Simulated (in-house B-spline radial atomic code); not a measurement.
# Mt²⁺: a test of the number of damped steps

How far can the number of damped steps be changed before the Mt²⁺ run goes wrong?

Program: in-house B-spline radial atomic code version 1. Level of theory: non-relativistic TPSS, spin-polarised, spherical fractional occupations, point nucleus, basis-set limit. These are calculated values, not measurements, unless marked.

### 1 Starting point

- element: meitnerium (Z = 109)
- charge: +2
- electrons: 107
- configuration: [Rn] 5f14 6d5 7s2
- Hamiltonian: non-relativistic
- nucleus: point

The outer shells:

[Rn] 5f14 6d5 7s2
```
[Rn] core
5f [↑↓][↑↓][↑↓][↑↓][↑↓][↑↓][↑↓]
6d [↑ ][↑ ][↑ ][↑ ][↑ ]
7s [↑↓]
```

Where spins are not typed, each open shell is filled with up spins first.

A run counts as converged when the orbital gradient is under the tolerance times 109 hartree (or under the basis's noise floor) and the energy moved by less than 1e-8 hartree times the root of its size. Energy differences under 1e-04 hartree are noise.

Settings, as recorded:

```ini
Z = 109
electrons = 107.0
configuration = [Rn] 5f14 6d5 7s2
hamiltonian = nr
method = tpss,tpss
spin_polarised = True
knot_spacing = 0.22
spline_order = 8
gauss_points = 12
box_radius = 22.22
max_iterations = 70
damping = 0.5
damped_steps = 3
diis_vectors = 10
tolerance = 1e-08
start = Thomas-Fermi
```

This reference run was done before. Its total energy is -38387.228676 hartree, and its levels are (the highest eight at most):

```csv
orbital,occupation,energy (eV),<r> (bohr)
5f down,7,-91.481,0.7361
6s up,1,-91.470,1.238
6s down,1,-88.642,1.228
6p up,3,-67.891,1.346
6p down,3,-64.672,1.336
6d up,5,-31.280,1.706
7s up,1,-20.369,2.884
7s down,1,-18.969,2.998
```

### 2 Number of damped steps 0

Changes to the settings of step 1:

```diff
@@ -12,3 +12,3 @@
 damping = 0.5
-damped_steps = 3
+damped_steps = 0
 diis_vectors = 10
```

Started as:

```bash
$ python run_scf.py task.json out
```

The settings of every run stand in task.json; they run in order.

Results of the run (chosen fields of its result record, rounded):

```text
{
  "status": "converged",
  "scf [iteration, energy, orbital gradient]": [
    [1, -38387.224331, 0.158],
    [2, -38387.2285886, 0.00253],
    [3, -38387.228565, 0.00187],
    [4, -38387.2286721, 0.000403],
    [5, -38387.2286761, 2.85e-05],
    [6, -38387.2286761, 2.06e-06],
    [7, -38387.2286761, 5.43e-07]
  ],
  "energy [hartree]": {"total": -38387.2286761, "kinetic": 38380.8438324, "nuclear": -90937.3971671, "coulomb": 14742.5682719, "xc": -573.243613227},
  "orbitals [hartree, bohr; first row names the columns]": [
    ["name", "occ", "eps", "<r>"],
    ["1s up", 1.0, -5253.0823, 0.013854],
    ["1s down", 1.0, -5253.0825, 0.013854],
    ["2s up", 1.0, -943.68423, 0.057626],
    ["2s down", 1.0, -943.67604, 0.057626],
    ["2p up", 3.0, -917.98054, 0.048507],
    ["2p down", 3.0, -917.97447, 0.048507],
    ["3s up", 1.0, -252.3657, 0.14163],
    ["3s down", 1.0, -252.36328, 0.14163],
    ["3p up", 3.0, -239.34675, 0.13378],
    ["3p down", 3.0, -239.34438, 0.13378],
    ["3d up", 5.0, -215.09718, 0.11516],
    ["3d down", 5.0, -215.09214, 0.11516],
    ["4s up", 1.0, -70.552577, 0.29333],
    ["4s down", 1.0, -70.549409, 0.29332],
    ["4p up", 3.0, -64.180678, 0.29046],
    ["4p down", 3.0, -64.176677, 0.29046],
    ["4d up", 5.0, -52.238714, 0.28193],
    ["4d down", 5.0, -52.232792, 0.28193],
    ["5s up", 1.0, -17.334623, 0.57827],
    ["5s down", 1.0, -17.324764, 0.57845],
    ["5p up", 3.0, -14.589291, 0.59334],
    ["5p down", 3.0, -14.579847, 0.59347],
    ["4f up", 7.0, -35.448944, 0.26075],
    ["4f down", 7.0, -35.442864, 0.26073],
    ["5d up", 5.0, -9.6291551, 0.63036],
    ["5d down", 5.0, -9.6189056, 0.63015],
    ["6s up", 1.0, -3.3614664, 1.2385],
    ["6s down", 1.0, -3.2575318, 1.228],
    ["6p up", 3.0, -2.4949597, 1.3459],
    ["6p down", 3.0, -2.3766549, 1.3364],
    ["5f up", 7.0, -3.3833347, 0.73998],
    ["5f down", 7.0, -3.3618515, 0.73608],
    ["6d up", 5.0, -1.149502, 1.7059],
    ["7s up", 1.0, -0.74854691, 2.8845],
    ["7s down", 1.0, -0.69711024, 2.9982]
  ],
  "sum_r [bohr^k]": {"-1": 834.288, "1": 57.74791, "2": 70.78581},
  "energy_minus_base [hartree]": 2.18278728e-10
}
```

Wall time 0.39 s (1 thread, shared host).

energy_minus_base is the energy less that of the reference run. Meta-GGA runs start from a PBE run whose iterations are not counted.

### 3 Number of damped steps 1

Changes to the settings of step 2:

```diff
@@ -12,3 +12,3 @@
 damping = 0.5
-damped_steps = 0
+damped_steps = 1
 diis_vectors = 10
```

From the record:

```text
{
  "status": "converged",
  "scf [iteration, energy, orbital gradient]": [
    [1, -38387.224331, 0.158],
    [2, -38387.2285886, 0.00253],
    [3, -38387.2285656, 0.00186],
    [4, -38387.228672, 0.000407],
    [5, -38387.2286761, 2.91e-05],
    [6, -38387.2286761, 2.06e-06],
    [7, -38387.2286761, 5.44e-07]
  ],
  "energy [hartree]": {"total": -38387.2286761, "kinetic": 38380.8438325, "nuclear": -90937.3971673, "coulomb": 14742.568272, "xc": -573.243613229},
  "orbitals [hartree, bohr; first row names the columns]": [
    ["name", "occ", "eps", "<r>"],
    ["1s up", 1.0, -5253.0823, 0.013854],
    ["1s down", 1.0, -5253.0825, 0.013854],
    ["2s up", 1.0, -943.68423, 0.057626],
    ["2s down", 1.0, -943.67604, 0.057626],
    ["2p up", 3.0, -917.98054, 0.048507],
    ["2p down", 3.0, -917.97447, 0.048507],
    ["3s up", 1.0, -252.3657, 0.14163],
    ["3s down", 1.0, -252.36328, 0.14163],
    ["3p up", 3.0, -239.34675, 0.13378],
    ["3p down", 3.0, -239.34438, 0.13378],
    ["3d up", 5.0, -215.09718, 0.11516],
    ["3d down", 5.0, -215.09214, 0.11516],
    ["4s up", 1.0, -70.552577, 0.29333],
    ["4s down", 1.0, -70.549409, 0.29332],
    ["4p up", 3.0, -64.180678, 0.29046],
    ["4p down", 3.0, -64.176677, 0.29046],
    ["4d up", 5.0, -52.238714, 0.28193],
    ["4d down", 5.0, -52.232792, 0.28193],
    ["5s up", 1.0, -17.334623, 0.57827],
    ["5s down", 1.0, -17.324764, 0.57845],
    ["5p up", 3.0, -14.589291, 0.59334],
    ["5p down", 3.0, -14.579847, 0.59347],
    ["4f up", 7.0, -35.448944, 0.26075],
    ["4f down", 7.0, -35.442864, 0.26073],
    ["5d up", 5.0, -9.6291551, 0.63036],
    ["5d down", 5.0, -9.6189056, 0.63015],
    ["6s up", 1.0, -3.3614664, 1.2385],
    ["6s down", 1.0, -3.2575318, 1.228],
    ["6p up", 3.0, -2.4949597, 1.3459],
    ["6p down", 3.0, -2.3766549, 1.3364],
    ["5f up", 7.0, -3.3833347, 0.73998],
    ["5f down", 7.0, -3.3618515, 0.73608],
    ["6d up", 5.0, -1.149502, 1.7059],
    ["7s up", 1.0, -0.74854691, 2.8845],
    ["7s down", 1.0, -0.69711024, 2.9982]
  ],
  "sum_r [bohr^k]": {"-1": 834.288, "1": 57.74791, "2": 70.78581},
  "energy_minus_base [hartree]": 2.40106601e-10
}
```

It took 0.39 s on 1 thread, shared host.

### 4 Number of damped steps 8

Changes to the settings of step 3:

```diff
@@ -12,3 +12,3 @@
 damping = 0.5
-damped_steps = 1
+damped_steps = 8
 diis_vectors = 10
```

From the record:

```text
{
  "status": "converged",
  "scf [iteration, energy, orbital gradient]": [
    [1, -38387.224331, 0.158],
    [2, -38387.2285886, 0.00253],
    [3, -38387.2286743, 0.000733],
    [4, -38387.2286758, 0.000348],
    [5, -38387.228676, 0.000152],
    [6, -38387.2286761, 6.88e-05],
    [7, -38387.2286761, 3.17e-05],
    [8, -38387.2286761, 1.62e-05],
    [9, -38387.2286761, 8.57e-06],
    [10, -38387.2286761, 9.96e-07]
  ],
  "energy [hartree]": {"total": -38387.2286761, "kinetic": 38380.8438151, "nuclear": -90937.3968433, "coulomb": 14742.5679599, "xc": -573.243607736},
  "orbitals [hartree, bohr; first row names the columns]": [
    ["name", "occ", "eps", "<r>"],
    ["1s up", 1.0, -5253.0823, 0.013854],
    ["1s down", 1.0, -5253.0825, 0.013854],
    ["2s up", 1.0, -943.68424, 0.057626],
    ["2s down", 1.0, -943.67605, 0.057626],
    ["2p up", 3.0, -917.98054, 0.048507],
    ["2p down", 3.0, -917.97447, 0.048507],
    ["3s up", 1.0, -252.36571, 0.14163],
    ["3s down", 1.0, -252.36329, 0.14163],
    ["3p up", 3.0, -239.34675, 0.13378],
    ["3p down", 3.0, -239.34438, 0.13378],
    ["3d up", 5.0, -215.09718, 0.11516],
    ["3d down", 5.0, -215.09215, 0.11516],
    ["4s up", 1.0, -70.552581, 0.29333],
    ["4s down", 1.0, -70.549413, 0.29332],
    ["4p up", 3.0, -64.180682, 0.29046],
    ["4p down", 3.0, -64.17668, 0.29046],
    ["4d up", 5.0, -52.238717, 0.28193],
    ["4d down", 5.0, -52.232796, 0.28193],
    ["5s up", 1.0, -17.334626, 0.57827],
    ["5s down", 1.0, -17.324767, 0.57845],
    ["5p up", 3.0, -14.589293, 0.59334],
    ["5p down", 3.0, -14.57985, 0.59347],
    ["4f up", 7.0, -35.448948, 0.26075],
    ["4f down", 7.0, -35.442868, 0.26073],
    ["5d up", 5.0, -9.6291578, 0.63036],
    ["5d down", 5.0, -9.6189083, 0.63015],
    ["6s up", 1.0, -3.3614679, 1.2385],
    ["6s down", 1.0, -3.2575333, 1.228],
    ["6p up", 3.0, -2.494961, 1.3459],
    ["6p down", 3.0, -2.3766563, 1.3364],
    ["5f up", 7.0, -3.3833372, 0.73998],
    ["5f down", 7.0, -3.361854, 0.73608],
    ["6d up", 5.0, -1.1495029, 1.7059],
    ["7s up", 1.0, -0.74854728, 2.8845],
    ["7s down", 1.0, -0.69711049, 2.9982]
  ],
  "sum_r [bohr^k]": {"-1": 834.288, "1": 57.74792, "2": 70.78584},
  "energy_minus_base [hartree]": 2.18278728e-10
}
```

Wall time 0.45 s (1 thread, shared host).

### 5 Number of damped steps 30

Changes to the settings of step 4:

```diff
@@ -12,3 +12,3 @@
 damping = 0.5
-damped_steps = 8
+damped_steps = 30
 diis_vectors = 10
```

From the record:

```text
{
  "status": "converged",
  "scf [iteration, energy, orbital gradient]": [
    [1, -38387.224331, 0.158],
    [2, -38387.2285886, 0.00253],
    [3, -38387.2286743, 0.000733],
    [4, -38387.2286758, 0.000348],
    [5, -38387.228676, 0.000152],
    [6, -38387.2286761, 6.88e-05],
    [7, -38387.2286761, 3.17e-05],
    [8, -38387.2286761, 1.62e-05],
    [9, -38387.2286761, 8.57e-06],
    [10, -38387.2286761, 4.54e-06],
    [11, -38387.2286761, 2.55e-06],
    [12, -38387.2286761, 1.43e-06],
    [13, -38387.2286761, 8.05e-07]
  ],
  "energy [hartree]": {"total": -38387.2286761, "kinetic": 38380.8436701, "nuclear": -90937.3966751, "coulomb": 14742.5679355, "xc": -573.243606609},
  "orbitals [hartree, bohr; first row names the columns]": [
    ["name", "occ", "eps", "<r>"],
    ["1s up", 1.0, -5253.0823, 0.013854],
    ["1s down", 1.0, -5253.0825, 0.013854],
    ["2s up", 1.0, -943.68424, 0.057626],
    ["2s down", 1.0, -943.67605, 0.057626],
    ["2p up", 3.0, -917.98054, 0.048507],
    ["2p down", 3.0, -917.97447, 0.048507],
    ["3s up", 1.0, -252.36571, 0.14163],
    ["3s down", 1.0, -252.36329, 0.14163],
    ["3p up", 3.0, -239.34675, 0.13378],
    ["3p down", 3.0, -239.34438, 0.13378],
    ["3d up", 5.0, -215.09718, 0.11516],
    ["3d down", 5.0, -215.09215, 0.11516],
    ["4s up", 1.0, -70.552581, 0.29333],
    ["4s down", 1.0, -70.549413, 0.29332],
    ["4p up", 3.0, -64.180682, 0.29046],
    ["4p down", 3.0, -64.17668, 0.29046],
    ["4d up", 5.0, -52.238717, 0.28193],
    ["4d down", 5.0, -52.232796, 0.28193],
    ["5s up", 1.0, -17.334626, 0.57827],
    ["5s down", 1.0, -17.324767, 0.57845],
    ["5p up", 3.0, -14.589293, 0.59334],
    ["5p down", 3.0, -14.57985, 0.59347],
    ["4f up", 7.0, -35.448948, 0.26075],
    ["4f down", 7.0, -35.442868, 0.26073],
    ["5d up", 5.0, -9.6291579, 0.63036],
    ["5d down", 5.0, -9.6189084, 0.63015],
    ["6s up", 1.0, -3.3614679, 1.2385],
    ["6s down", 1.0, -3.2575334, 1.228],
    ["6p up", 3.0, -2.494961, 1.3459],
    ["6p down", 3.0, -2.3766563, 1.3364],
    ["5f up", 7.0, -3.3833372, 0.73998],
    ["5f down", 7.0, -3.3618541, 0.73608],
    ["6d up", 5.0, -1.149503, 1.7059],
    ["7s up", 1.0, -0.7485473, 2.8845],
    ["7s down", 1.0, -0.69711052, 2.9982]
  ],
  "sum_r [bohr^k]": {"-1": 834.288, "1": 57.74792, "2": 70.78584},
  "energy_minus_base [hartree]": 2.25554686e-10
}
```

Run time: 0.52 s. Hardware: 1 thread, shared host.

### 6 What each setting did

| run | outcome | iterations | energy less the reference (hartree) |
| --- | --- | --- | --- |
| reference | converged | 8 | 0 |
| number of damped steps 0 | converged | 7 | below noise |
| number of damped steps 1 | converged | 7 | below noise |
| number of damped steps 8 | converged | 10 | below noise |
| number of damped steps 30 | converged | 13 | below noise |

What this shows: Of 4 changed inputs, 4 gave the reference energy within 1e-04 hartree. Among the runs that reach the reference energy the iterations number 7 to 13, against 8: this setting changes the number of steps, not the answer. No value tried here spoils the result.
